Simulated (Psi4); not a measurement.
# TPSS/def2-SVP run of GeF4 (tetrafluorogermane)

What is the energy change on altering one bond length of GeF4 (tetrafluorogermane) at TPSS/def2-SVP? 

Program for the calculation: Psi4 1.11.

5 further runs of the same task are left out: 5 that didn't finish.

## 1. The structure to begin with

GeF4: 5 atoms, total charge 0, spin state singlet. As SMILES, `[F][Ge]([F])([F])[F]`. Geometry: relaxed at PBE0-D4/def2-TZVP.

Bond lengths: F1–Ge2 1.691 Å, Ge2–F3 1.691 Å, Ge2–F4 1.692 Å, Ge2–F5 1.691 Å. Angles: F1–Ge2–F3 109.5°, F1–Ge2–F4 109.5°, F1–Ge2–F5 109.5°, F3–Ge2–F4 109.5°, F3–Ge2–F5 109.5°, F4–Ge2–F5 109.5°.

## 2. The energy at TPSS/def2-SVP

Input file run_ase.py:

```python
import numpy as np
from ase.calculators.psi4 import Psi4
from ase import Atoms

a = Atoms(['F', 'Ge', 'F', 'F', 'F'], positions=[
    [-0.454480, 0.095450, 1.626500],
    [0.000000, 0.000000, 0.000000],
    [1.278170, -1.095570, -0.164850],
    [-1.316060, -0.525960, -0.923330],
    [0.492370, 1.526090, -0.538320],
])
calc = Psi4(atoms=a, method='tpss', basis='def2-SVP', memory='2200MB', num_threads=1, charge=0, multiplicity=1, label='f4ge')
calc.psi4.set_options({'puream': True, 'e_convergence': 1e-09, 'd_convergence': 1e-08, 'scf_type': 'pk', 'dft_radial_points': 99, 'dft_spherical_points': 590})
a.calc = calc

print(f'energy: {a.get_potential_energy():.6f} eV')
```

Run with:

```
$ python run_ase.py
```

f4ge.dat:

```text
[...]
  Running in c1 symmetry.
[...]
  Nuclear repulsion =  453.504144493716979
[...]
  Multiplicity = 1
[...]
  Nalpha       = 34
  Nbeta        = 34
[...]
    Number of basis functions: 88
[...]
   @RKS iter   1: -2474.75924356401492   -2.04034e+00   2.73818e-02 ADIIS/DIIS
[...]
   @RKS iter  10: -2475.93131325477043   -2.31921e-11   4.53268e-09 DIIS
[...]
    Orbital Energies [Eh]
    ---------------------
    Doubly Occupied:
       1A   -397.792883     2A    -49.388219     3A    -43.939028
       4A    -43.939028     5A    -43.939028     6A    -24.449558
       7A    -24.449501     8A    -24.449499     9A    -24.449497
      10A     -6.155148    11A     -4.345114    12A     -4.345114
      13A     -4.345113    14A     -1.240771    15A     -1.240770
      16A     -1.240769    17A     -1.218843    18A     -1.218842
      19A     -1.137777    20A     -1.086322    21A     -1.086320
      22A     -1.086317    23A     -0.562813    24A     -0.467522
      25A     -0.467520    26A     -0.467518    27A     -0.403265
      28A     -0.403261    29A     -0.399196    30A     -0.399196
      31A     -0.399194    32A     -0.380391    33A     -0.380388
      34A     -0.380386
[...]
  @RKS Final Energy: -2475.93131325477043
   => Energetics <=
    Nuclear Repulsion Energy =            453.5041444937169786
    One-Electron Energy =               -4353.3448667320844834
    Two-Electron Energy =                1544.9450250664081068
    DFT Exchange-Correlation Energy =    -121.0356160828109466
    Empirical Dispersion Energy =           0.0000000000000000
    VV10 Nonlocal Energy =                  0.0000000000000000
    Total Energy =                      -2475.9313132547704299
[...]
 Multipole Moments:
 ------------------------------------------------------------------------------------
     Multipole            Electronic (a.u.)      Nuclear  (a.u.)        Total (a.u.)
 ------------------------------------------------------------------------------------
 L = 1.  Multiply by 2.5417464519 to convert [e a0] to [Debye]
 Dipole X            :          0.0000053            0.0000000            0.0000053
 Dipole Y            :         -0.0000036            0.0000072            0.0000036
 Dipole Z            :          0.0000053            0.0000000            0.0000053
 Magnitude           :                                                    0.0000083
[...]
```

The script printed:

```text
energy: -67373.522735 eV
```

It took 31 s on 1 thread of AMD EPYC 7R43 (Zen 3), shared host; peak memory 0.98 GiB.

## 3. The distorted shape: energy and forces at TPSS/def2-SVP

Input file calc.py:

```python
import psi4

psi4.set_memory(2200000000)
psi4.set_num_threads(1)
psi4.core.set_output_file('f4ge.out', False)

molecule = psi4.geometry("""
0 1
F
Ge 1 1.691498
F 2 1.9452 1 109.46869
F 2 1.691504 1 109.47443 3 120.00006
F 2 1.691499 1 109.47042 4 119.99831
units angstrom
symmetry c1
""")

options = {'basis': 'def2-SVP', 'reference': 'rks', 'puream': True, 'e_convergence': 1e-09, 'd_convergence': 1e-08, 'scf_type': 'pk', 'dft_radial_points': 99, 'dft_spherical_points': 590}
psi4.set_options(options)

E, wfn = psi4.gradient("tpss", molecule=molecule, return_wfn=True)
psi4.oeprop(wfn, "DIPOLE", "QUADRUPOLE", "WIBERG_LOWDIN_INDICES")
print('gradient / Eh bohr^-1')
print(E.np.round(6))
print(f'energy = {wfn.energy():.10f} Eh')
for k, v in sorted(psi4.core.scalar_variables().items()):
    print(f'{k:45s} {v:18.10f}')
```

Run with:

```
$ python calc.py
```

f4ge.out, shortened:

```text
[...]
  Running in c1 symmetry.
[...]
  Nuclear repulsion =  438.452739342612801
[...]
  Multiplicity = 1
[...]
  Nalpha       = 34
  Nbeta        = 34
[...]
    Number of basis functions: 88
[...]
   @RKS iter   1: -2474.74292045984521   -2.25134e+00   2.72152e-02 DIIS/ADIIS
[...]
   @RKS iter  12: -2475.91096758872800    4.09273e-12   1.79070e-09 DIIS
[...]
  @RKS Final Energy: -2475.91096758872800
   => Energetics <=
    Nuclear Repulsion Energy =            438.4527393426128015
    One-Electron Energy =               -4323.0672328338041552
    Two-Electron Energy =                1529.6561547630421956
    DFT Exchange-Correlation Energy =    -120.9526288605788409
    Empirical Dispersion Energy =           0.0000000000000000
    VV10 Nonlocal Energy =                  0.0000000000000000
    Total Energy =                      -2475.9109675887279991
[...]
  -Total Gradient:
     Atom            X                  Y                   Z
    ------   -----------------  -----------------  -----------------
       1        0.000043751968     0.001557614683     0.014934462200
       2       -0.000004285191     0.084087577627    -0.029727571994
       3        0.000000775317    -0.074215274197     0.026234357939
       4       -0.012589241236    -0.005739674182    -0.005707818626
       5        0.012696906874    -0.005746932843    -0.005765149883
[...]
 Multipole Moments:
 ------------------------------------------------------------------------------------
     Multipole            Electronic (a.u.)      Nuclear  (a.u.)        Total (a.u.)
 ------------------------------------------------------------------------------------
 L = 1.  Multiply by 2.5417464519 to convert [e a0] to [Debye]
 Dipole X            :          0.0000078           -0.0000060            0.0000018
 Dipole Y            :          0.4875194           -0.1728885            0.3146309
 Dipole Z            :         -0.1723482            0.0611178           -0.1112303
 Magnitude           :                                                    0.3337136
 L = 2.  Multiply by 1.3450342976 to convert [e a0^2] to [Debye ang]
 Quadrupole XX       :       -150.0468378          122.6054859          -27.4413519
 Quadrupole XY       :          0.0027677           -0.0026707            0.0000970
[...]
```

The script printed:

```text
gradient / Eh bohr^-1
[[ 4.4000e-05  1.5580e-03  1.4934e-02]
 [-4.0000e-06  8.4088e-02 -2.9728e-02]
 [ 1.0000e-06 -7.4215e-02  2.6234e-02]
 [-1.2589e-02 -5.7400e-03 -5.7080e-03]
 [ 1.2697e-02 -5.7470e-03 -5.7650e-03]]
energy = -2475.9109675887 Eh
CURRENT ENERGY                                  -2475.9109675887
CURRENT REFERENCE ENERGY                        -2475.9109675887
DD SOLVATION ENERGY                                 0.0000000000
DFT FUNCTIONAL TOTAL ENERGY                     -2475.9109675887
DFT TOTAL ENERGY                                -2475.9109675887
DFT VV10 ENERGY                                     0.0000000000
DFT XC ENERGY                                    -120.9526288606
GRID ELECTRONS ALPHA                               33.9999971399
GRID ELECTRONS BETA                                33.9999971399
GRID ELECTRONS TOTAL                               67.9999942799
NUCLEAR REPULSION ENERGY                          438.4527393426
ONE-ELECTRON ENERGY                             -4323.0672328338
PCM POLARIZATION ENERGY                             0.0000000000
PE ENERGY                                           0.0000000000
SCF ITERATION ENERGY                            -2475.9109675887
SCF ITERATIONS                                     12.0000000000
SCF TOTAL ENERGY                                -2475.9109675887
TWO-ELECTRON ENERGY                              1529.6561547630
XC GRID RADIAL POINTS                              99.0000000000
XC GRID SPHERICAL POINTS                          590.0000000000
XC GRID TOTAL POINTS                           280523.0000000000
```

Run time: 42 s. Hardware: 1 thread of AMD EPYC 7R43 (Zen 3), shared host; peak memory 0.92 GiB.

## 4. Outcome

Level: TPSS/def2-SVP.

```
                                                          quantity           value
                                         first shape: total energy  -2475.93131 Eh
                                        first shape: dipole moment          0.00 D
                                          first shape: HOMO energy       -10.35 eV
                                          first shape: LUMO energy        -2.57 eV
                                        first shape: HOMO–LUMO gap         7.79 eV
                                     distorted shape: total energy  -2475.91097 Eh
                                    distorted shape: dipole moment          0.85 D
                                      distorted shape: HOMO energy        -9.35 eV
                                      distorted shape: LUMO energy        -3.66 eV
                                    distorted shape: HOMO–LUMO gap         5.69 eV
                         distorted shape: largest force on an atom      4.586 eV/Å
energy change with the Ge2–F3 bond stretched from 1.691 to 1.945 Å        0.554 eV
```

With the Ge2–F3 bond stretched from 1.691 to 1.945 Å the energy rises by 0.55 eV (53.4 kJ/mol). The first shape isn't relaxed at this level, so the change isn't measured from a minimum.
